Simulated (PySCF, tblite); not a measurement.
# C₂H₃AlO: diradical character, part 3 of 4

tblite 0.8.0 and PySCF 2.14.0. Atoms count from 0. The steps go on from the part before.

## (10) Diradical character: PBE/ANO-RCC-MB, X2C, geometry of multiplicity 3

The job: settings as JSON, then the geometry in Å.

```
{"job": {"kind": "bs", "xc": "PBE", "basis": "ANO-RCC-MB", "rks": true, "grid": 1, "x2c": true}, "charge": 0, "high_spin_multiplicity": 3}
Al     2.051349    -1.238354    -0.086148
C      0.744420     0.353415     0.009049
C     -0.702198    -0.085253     0.002901
O      1.113713     1.504751     0.064977
H     -1.186609     0.250103     0.934968
H     -0.799205    -1.178330    -0.082040
H     -1.221471     0.393668    -0.843607
```

Method: PBE/ANO-RCC-MB high-spin, broken-symmetry and restricted single points, scalar X2C, gas phase.

Standard output:

```text
high-spin state, multiplicity 3
final grid: 29312 points
cycle   1  E = -395.4961938924  dE =  6.218e-01  |g| = 3.940e-01  |ddm| = 2.671e+00
cycle   2  E = -390.4611563330  dE =  5.035e+00  |g| = 2.088e+00  |ddm| = 3.365e+00
cycle   3  E = -395.5364830823  dE = -5.075e+00  |g| = 3.999e-01  |ddm| = 2.747e+00
cycle   4  E = -395.6366302842  dE = -1.001e-01  |g| = 1.901e-01  |ddm| = 4.009e-01
cycle   5  E = -395.6636938177  dE = -2.706e-02  |g| = 5.722e-02  |ddm| = 2.660e-01
cycle   6  E = -395.6664814934  dE = -2.788e-03  |g| = 1.515e-02  |ddm| = 1.269e-01
cycle   7  E = -395.6661865252  dE =  2.950e-04  |g| = 1.865e-02  |ddm| = 6.488e-02
cycle   8  E = -395.6666283550  dE = -4.418e-04  |g| = 1.197e-03  |ddm| = 4.875e-02
cycle   9  E = -395.6666303901  dE = -2.035e-06  |g| = 1.449e-04  |ddm| = 4.198e-03
cycle  10  E = -395.6666304395  dE = -4.942e-08  |g| = 6.675e-05  |ddm| = 8.191e-04
cycle  11  E = -395.6666304453  dE = -5.793e-09  |g| = 1.036e-05  |ddm| = 2.055e-04
converged SCF energy = -395.6666304453

broken-symmetry state, M_S = 0, start: spins of the second site flipped
final grid: 29312 points
cycle   1  E = -395.6859351039  dE = -2.693e-02  |g| = 4.097e-02  |ddm| = 1.215e+00
cycle   2  E = -395.6822845694  dE =  3.651e-03  |g| = 8.858e-02  |ddm| = 2.609e-01
cycle   3  E = -395.6877555565  dE = -5.471e-03  |g| = 2.410e-02  |ddm| = 1.748e-01
cycle   4  E = -395.6881644616  dE = -4.089e-04  |g| = 5.194e-03  |ddm| = 5.841e-02
cycle   5  E = -395.6882798023  dE = -1.153e-04  |g| = 2.337e-03  |ddm| = 5.564e-02
cycle   6  E = -395.6883390352  dE = -5.923e-05  |g| = 1.616e-03  |ddm| = 4.111e-02
cycle   7  E = -395.6884336245  dE = -9.459e-05  |g| = 8.408e-04  |ddm| = 9.605e-02
cycle   8  E = -395.6884867210  dE = -5.310e-05  |g| = 4.907e-04  |ddm| = 1.063e-01
cycle   9  E = -395.6884986615  dE = -1.194e-05  |g| = 2.884e-04  |ddm| = 5.660e-02
cycle  10  E = -395.6885010414  dE = -2.380e-06  |g| = 1.120e-04  |ddm| = 3.121e-02
cycle  11  E = -395.6885011089  dE = -6.760e-08  |g| = 2.504e-05  |ddm| = 1.507e-02
cycle  12  E = -395.6885011748  dE = -6.582e-08  |g| = 1.093e-05  |ddm| = 5.510e-03
cycle  13  E = -395.6885011764  dE = -1.632e-09  |g| = 5.765e-06  |ddm| = 4.907e-04
converged SCF energy = -395.6885011764

<S^2> high spin = 2.0021, broken symmetry = 0.0000
E(HS) - E(BS) = 4800.07 cm-1
J_noodleman = -4800.07 cm-1
J_unprojected = -2400.04 cm-1
J_yamaguchi = -2397.54 cm-1

restricted closed-shell singlet
final grid: 29312 points
cycle   1  E = -395.6835505936  dE =  3.141e-03  |g| = 1.177e-01  |ddm| = 3.435e-01
cycle   2  E = -395.6588076589  dE =  2.474e-02  |g| = 2.956e-01  |ddm| = 6.132e-01
cycle   3  E = -395.6881368442  dE = -2.933e-02  |g| = 2.896e-02  |ddm| = 4.115e-01
cycle   4  E = -395.6884938299  dE = -3.570e-04  |g| = 3.728e-03  |ddm| = 8.195e-02
cycle   5  E = -395.6884998053  dE = -5.975e-06  |g| = 1.900e-03  |ddm| = 1.439e-02
cycle   6  E = -395.6885011560  dE = -1.351e-06  |g| = 2.314e-04  |ddm| = 4.271e-03
cycle   7  E = -395.6885011768  dE = -2.088e-08  |g| = 3.002e-05  |ddm| = 4.715e-04
cycle   8  E = -395.6885011773  dE = -4.968e-10  |g| = 7.742e-06  |ddm| = 1.296e-04
converged SCF energy = -395.6885011773
```

Wall time 8 s (1 thread of Arm Neoverse V2, shared host).

The broken-symmetry state collapsed to a closed shell, so its J has no meaning.

From this job:

```csv
quantity,value
closed shell less high spin,-13.7 kcal/mol
```

## (11) Diradical character: CASSCF and SC-NEVPT2/def2-SVP, X2C (2,2), geometry of multiplicity 3

The job: settings as JSON, then the geometry in Å.

```
{"job": {"kind": "cas", "basis": "def2-SVP", "active": "magnetic", "max": 8, "thr": 0.005, "orbitals": "average", "conv": 5e-05, "x2c": true}, "charge": 0, "high_spin_multiplicity": 3}
Al     2.051349    -1.238354    -0.086148
C      0.744420     0.353415     0.009049
C     -0.702198    -0.085253     0.002901
O      1.113713     1.504751     0.064977
H     -1.186609     0.250103     0.934968
H     -0.799205    -1.178330    -0.082040
H     -1.221471     0.393668    -0.843607
```

With the program's defaults for keys left out, this is: CASSCF and SC-NEVPT2/def2-SVP spin states, scalar X2C, gas phase.

Standard output:

```text
start orbitals: natural orbitals of the high-spin HF determinant (converged)
active space: 2 electrons in 2 orbitals, 17 closed; orbitals optimised for multiplicities 3 1
macro   0  E = -394.4487885098  dE =  0.000e+00  |g| = 2.370e-01
macro   1  E = -394.4540977623  dE = -5.309e-03  |g| = 1.272e-01
macro   2  E = -394.4558847683  dE = -1.787e-03  |g| = 4.725e-02
macro   3  E = -394.4563171780  dE = -4.324e-04  |g| = 3.106e-02
macro   4  E = -394.4565010398  dE = -1.839e-04  |g| = 1.287e-02
macro   5  E = -394.4566483978  dE = -1.474e-04  |g| = 1.219e-02
macro   6  E = -394.4569529060  dE = -3.045e-04  |g| = 3.218e-02
macro   7  E = -394.4568950342  step rejected
macro   8  E = -394.4575585602  dE = -6.057e-04  |g| = 6.556e-02
macro   9  E = -394.4553970337  step rejected
macro  10  E = -394.4580956434  dE = -5.371e-04  |g| = 1.009e-01
macro  11  E = -394.4586580672  dE = -5.624e-04  |g| = 1.481e-01
macro  12  E = -394.4600918312  dE = -1.434e-03  |g| = 1.373e-01
macro  13  E = -394.4609954295  dE = -9.036e-04  |g| = 9.881e-02
macro  14  E = -394.4663846616  dE = -5.389e-03  |g| = 3.459e-02
macro  15  E = -394.4678426312  dE = -1.458e-03  |g| = 2.266e-02
macro  16  E = -394.4679826120  dE = -1.400e-04  |g| = 1.637e-02
macro  17  E = -394.4680533876  dE = -7.078e-05  |g| = 4.896e-03
macro  18  E = -394.4680609821  dE = -7.595e-06  |g| = 1.944e-03
macro  19  E = -394.4680618365  dE = -8.544e-07  |g| = 6.205e-04
macro  20  E = -394.4680619246  dE = -8.802e-08  |g| = 1.664e-04
macro  21  E = -394.4680619328  dE = -8.220e-09  |g| = 5.297e-05
macro  22  E = -394.4680619345  dE = -1.668e-09  |g| = 3.251e-05
CASSCF converged, mean energy = -394.4680619345
2S+1 = 3  root 0  E(CAS) = -394.44192982  E(NEVPT2) = -394.92243077  occupations 1.000 1.000
2S+1 = 1  root 0  E(CAS) = -394.49419405  E(NEVPT2) = -394.97822151  occupations 1.922 0.078
2S+1 = 1  root 1  E(CAS) = -394.34344898  E(NEVPT2) = -394.87075129  occupations 1.000 1.000
2S+1 = 1  root 2  E(CAS) = -394.23945827  E(NEVPT2) = -394.76347201  occupations 1.922 0.078
D(spin-spin) = -0.1318 cm-1, E/D = 0.176
D(spin-orbit) = -0.0106 cm-1, D(total) = -0.1265 cm-1, E/D = 0.142
```

It took 1.6 s on 1 thread of Arm Neoverse V2, shared host.

From this job:

```csv
quantity,value
low less high spin (NEVPT2),-35.0 kcal/mol
diradical index y0,0.08
zero-field D,-0.127 cm⁻¹
```

## (12) Diradical character: CASSCF and SC-NEVPT2/def2-SVP (2,2), geometry of multiplicity 1

The job: settings as JSON, then the geometry in Å.

```
{"job": {"kind": "cas", "basis": "def2-SVP", "active": "magnetic"}, "charge": 0, "high_spin_multiplicity": 3}
Al     2.635685    -0.524042    -0.036553
C      0.635220    -0.142772    -0.010590
C     -0.851197    -0.099270    -0.002118
O      1.269881     0.941855     0.025621
H     -1.185269     0.376960     0.935768
H     -1.300490    -1.096535    -0.085731
H     -1.203831     0.543805    -0.826297
```

Method: CASSCF and SC-NEVPT2/def2-SVP spin states, gas phase.

Standard output:

```text
start orbitals: natural orbitals of the high-spin HF determinant (converged)
active space: 2 electrons in 2 orbitals, 17 closed; orbitals optimised for multiplicities 3 1
macro   0  E = -393.9908042767  dE =  0.000e+00  |g| = 1.794e-01
macro   1  E = -393.9947529645  dE = -3.949e-03  |g| = 6.009e-02
macro   2  E = -393.9954380759  dE = -6.851e-04  |g| = 3.570e-02
macro   3  E = -393.9955842081  dE = -1.461e-04  |g| = 1.499e-02
macro   4  E = -393.9956249932  dE = -4.079e-05  |g| = 6.554e-03
macro   5  E = -393.9956345068  dE = -9.514e-06  |g| = 2.835e-03
macro   6  E = -393.9956377905  dE = -3.284e-06  |g| = 1.592e-03
macro   7  E = -393.9956386618  dE = -8.713e-07  |g| = 6.980e-04
macro   8  E = -393.9956387741  dE = -1.122e-07  |g| = 2.291e-04
macro   9  E = -393.9956387890  dE = -1.492e-08  |g| = 8.171e-05
CASSCF converged, mean energy = -393.9956387890
2S+1 = 3  root 0  E(CAS) = -393.95596834  E(NEVPT2) = -394.44401952  occupations 1.000 1.000
2S+1 = 1  root 0  E(CAS) = -394.03530924  E(NEVPT2) = -394.52818565  occupations 1.980 0.020
2S+1 = 1  root 1  E(CAS) = -393.89609931  E(NEVPT2) = -394.40764588  occupations 1.000 1.000
2S+1 = 1  root 2  E(CAS) = -393.73128803  E(NEVPT2) = -394.26584817  occupations 1.980 0.020
D(spin-spin) = 0.4695 cm-1, E/D = 0.105
D(spin-orbit) = -0.0144 cm-1, D(total) = 0.4558 cm-1, E/D = 0.108
```

Wall time 1.3 s (1 thread of Arm Neoverse V2, shared host).

J and the spin gap of this run are not to be taken as properties: bonds changed.

## (13) Diradical character: CASSCF and SC-NEVPT2/def2-SVP (4,4), geometry of multiplicity 1

Settings changed since step 12:

```diff
@@ -1,2 +1,2 @@
-{"job": {"kind": "cas", "basis": "def2-SVP", "active": "magnetic"}, "charge": 0, "high_spin_multiplicity": 3}
+{"job": {"kind": "cas", "basis": "def2-SVP", "active": "natural", "max": 8}, "charge": 0, "high_spin_multiplicity": 3}
 Al     2.635685    -0.524042    -0.036553
```

Level: CASSCF and SC-NEVPT2/def2-SVP spin states, gas phase.

Standard output:

```text
start orbitals: natural orbitals of the high-spin HF determinant (converged)
active space: 4 electrons in 4 orbitals, 16 closed; orbitals optimised for multiplicities 3 1
macro   0  E = -394.0057389451  dE =  0.000e+00  |g| = 1.667e-01
macro   1  E = -394.0094833094  dE = -3.744e-03  |g| = 5.000e-02
macro   2  E = -394.0099888242  dE = -5.055e-04  |g| = 2.847e-02
macro   3  E = -394.0100651888  dE = -7.636e-05  |g| = 1.214e-02
macro   4  E = -394.0100924649  dE = -2.728e-05  |g| = 4.947e-03
macro   5  E = -394.0101064537  dE = -1.399e-05  |g| = 3.617e-03
macro   6  E = -394.0101116398  dE = -5.186e-06  |g| = 2.537e-03
macro   7  E = -394.0101136716  dE = -2.032e-06  |g| = 1.069e-03
macro   8  E = -394.0101141261  dE = -4.545e-07  |g| = 4.809e-04
macro   9  E = -394.0101142338  dE = -1.077e-07  |g| = 2.548e-04
macro  10  E = -394.0101142534  dE = -1.953e-08  |g| = 1.066e-04
CASSCF converged, mean energy = -394.0101142534
2S+1 = 3  root 0  E(CAS) = -393.97186192  E(NEVPT2) = -394.44396123  occupations 1.935 1.001 1.000 0.064
2S+1 = 3  root 1  E(CAS) = -393.89345264  E(NEVPT2) = -394.38184357  occupations 1.975 1.000 0.997 0.028
2S+1 = 1  root 0  E(CAS) = -394.04836658  E(NEVPT2) = -394.52756825  occupations 1.980 1.949 0.051 0.020
2S+1 = 1  root 1  E(CAS) = -393.92255733  E(NEVPT2) = -394.41528924  occupations 1.904 1.006 1.000 0.090
2S+1 = 1  root 2  E(CAS) = -393.86221985  E(NEVPT2) = -394.35869742  occupations 1.562 1.141 1.000 0.297
D(spin-spin) = 0.4415 cm-1, E/D = 0.125
D(spin-orbit) = -0.0492 cm-1, D(total) = 0.3950 cm-1, E/D = 0.120
```

Run time: 0.7 s. Hardware: 1 thread of Arm Neoverse V2, shared host.

J and the spin gap of this run are not to be taken as properties: bonds changed.

## (14) Diradical character: HF/def2-SVP, geometry of multiplicity 1

Settings changed since step 13:

```diff
@@ -1,2 +1,2 @@
-{"job": {"kind": "cas", "basis": "def2-SVP", "active": "natural", "max": 8}, "charge": 0, "high_spin_multiplicity": 3}
+{"job": {"kind": "bs", "xc": "HF", "basis": "def2-SVP", "rks": true, "grid": 1}, "charge": 0, "high_spin_multiplicity": 3}
 Al     2.635685    -0.524042    -0.036553
```

Level: HF/def2-SVP high-spin, broken-symmetry and restricted single points, gas phase.

Standard output:

```text
high-spin state, multiplicity 3
final grid: 61632 points
cycle   1  E = -393.8321954555  dE =  6.213e-01  |g| = 4.634e-01  |ddm| = 1.967e+00
cycle   2  E = -393.8986028504  dE = -6.641e-02  |g| = 3.664e-01  |ddm| = 6.412e-01
cycle   3  E = -393.9531047034  dE = -5.450e-02  |g| = 6.028e-02  |ddm| = 3.089e-01
cycle   4  E = -393.9617373768  dE = -8.633e-03  |g| = 3.286e-02  |ddm| = 1.962e-01
cycle   5  E = -393.9662052315  dE = -4.468e-03  |g| = 2.366e-02  |ddm| = 1.369e-01
cycle   6  E = -393.9692621146  dE = -3.057e-03  |g| = 1.313e-02  |ddm| = 1.402e-01
cycle   7  E = -393.9701029429  dE = -8.408e-04  |g| = 6.660e-03  |ddm| = 7.344e-02
cycle   8  E = -393.9703098511  dE = -2.069e-04  |g| = 3.316e-03  |ddm| = 3.580e-02
cycle   9  E = -393.9703674927  dE = -5.764e-05  |g| = 1.979e-03  |ddm| = 1.920e-02
cycle  10  E = -393.9703880943  dE = -2.060e-05  |g| = 1.146e-03  |ddm| = 1.002e-02
cycle  11  E = -393.9703970413  dE = -8.947e-06  |g| = 5.942e-04  |ddm| = 8.122e-03
cycle  12  E = -393.9703992883  dE = -2.247e-06  |g| = 4.016e-04  |ddm| = 3.944e-03
cycle  13  E = -393.9704000850  dE = -7.967e-07  |g| = 2.265e-04  |ddm| = 2.409e-03
cycle  14  E = -393.9704004426  dE = -3.576e-07  |g| = 1.172e-04  |ddm| = 1.826e-03
cycle  15  E = -393.9704005402  dE = -9.756e-08  |g| = 6.484e-05  |ddm| = 9.421e-04
cycle  16  E = -393.9704005714  dE = -3.123e-08  |g| = 4.340e-05  |ddm| = 4.879e-04
cycle  17  E = -393.9704005866  dE = -1.519e-08  |g| = 2.583e-05  |ddm| = 3.457e-04
cycle  18  E = -393.9704005932  dE = -6.540e-09  |g| = 1.168e-05  |ddm| = 2.992e-04
converged SCF energy = -393.9704005932

broken-symmetry state, M_S = 0, start: spins of the second site flipped
final grid: 29312 points
cycle   1  E = -393.9405398358  dE = -1.250e-02  |g| = 4.460e-02  |ddm| = 1.939e-01
cycle   2  E = -393.9431992693  dE = -2.659e-03  |g| = 2.351e-02  |ddm| = 9.022e-02
cycle   3  E = -393.9446929833  dE = -1.494e-03  |g| = 1.525e-02  |ddm| = 8.296e-02
cycle   4  E = -393.9452936358  dE = -6.007e-04  |g| = 1.085e-02  |ddm| = 4.167e-02
cycle   5  E = -393.9461151137  dE = -8.215e-04  |g| = 1.041e-02  |ddm| = 6.164e-02
cycle   6  E = -393.9462914565  dE = -1.763e-04  |g| = 1.084e-02  |ddm| = 1.275e-02
cycle   7  E = -393.9457248399  dE =  5.666e-04  |g| = 7.903e-03  |ddm| = 5.763e-02
cycle   8  E = -393.9458534703  dE = -1.286e-04  |g| = 3.648e-03  |ddm| = 7.066e-02
cycle   9  E = -393.9459536469  dE = -1.002e-04  |g| = 1.445e-03  |ddm| = 3.936e-02
cycle  10  E = -393.9459658306  dE = -1.218e-05  |g| = 8.627e-04  |ddm| = 9.307e-03
cycle  11  E = -393.9459700015  dE = -4.171e-06  |g| = 6.326e-04  |ddm| = 4.791e-03
cycle  12  E = -393.9459730866  dE = -3.085e-06  |g| = 4.704e-04  |ddm| = 4.376e-03
cycle  13  E = -393.9459752937  dE = -2.207e-06  |g| = 3.724e-04  |ddm| = 4.028e-03
cycle  14  E = -393.9459767363  dE = -1.443e-06  |g| = 2.601e-04  |ddm| = 3.881e-03
cycle  15  E = -393.9459775532  dE = -8.169e-07  |g| = 1.485e-04  |ddm| = 3.631e-03
cycle  16  E = -393.9459777468  dE = -1.936e-07  |g| = 7.030e-05  |ddm| = 2.071e-03
cycle  17  E = -393.9459777654  dE = -1.860e-08  |g| = 4.465e-05  |ddm| = 6.659e-04
cycle  18  E = -393.9459777705  dE = -5.038e-09  |g| = 4.437e-05  |ddm| = 1.177e-04
converged SCF energy = -393.9459777705

<S^2> high spin = 2.1189, broken symmetry = 1.1233
E(HS) - E(BS) = -5360.19 cm-1
J_noodleman = 5360.19 cm-1
J_unprojected = 2680.10 cm-1
J_yamaguchi = 5383.58 cm-1

restricted closed-shell singlet
final grid: 29312 points
cycle   1  E = -394.0332286323  dE = -1.055e-02  |g| = 5.959e-02  |ddm| = 3.897e-01
cycle   2  E = -394.0342600729  dE = -1.031e-03  |g| = 3.466e-02  |ddm| = 9.912e-02
cycle   3  E = -394.0345500664  dE = -2.900e-04  |g| = 1.084e-02  |ddm| = 3.288e-02
cycle   4  E = -394.0346390381  dE = -8.897e-05  |g| = 5.671e-03  |ddm| = 2.357e-02
cycle   5  E = -394.0346614990  dE = -2.246e-05  |g| = 1.718e-03  |ddm| = 1.338e-02
cycle   6  E = -394.0346650912  dE = -3.592e-06  |g| = 4.828e-04  |ddm| = 6.156e-03
cycle   7  E = -394.0346652794  dE = -1.882e-07  |g| = 1.234e-04  |ddm| = 1.412e-03
cycle   8  E = -394.0346652904  dE = -1.107e-08  |g| = 2.610e-05  |ddm| = 4.132e-04
cycle   9  E = -394.0346652910  dE = -5.915e-10  |g| = 9.188e-06  |ddm| = 7.127e-05
converged SCF energy = -394.0346652910
```

It took 0.8 s on 1 thread of Arm Neoverse V2, shared host.

J and the spin gap of this run are not to be taken as properties: a closed-shell solution lies below the broken-symmetry one; bonds changed.

From this job:

```csv
quantity,value
closed shell less high spin,-40.3 kcal/mol
```

[end of part 3 of 4]
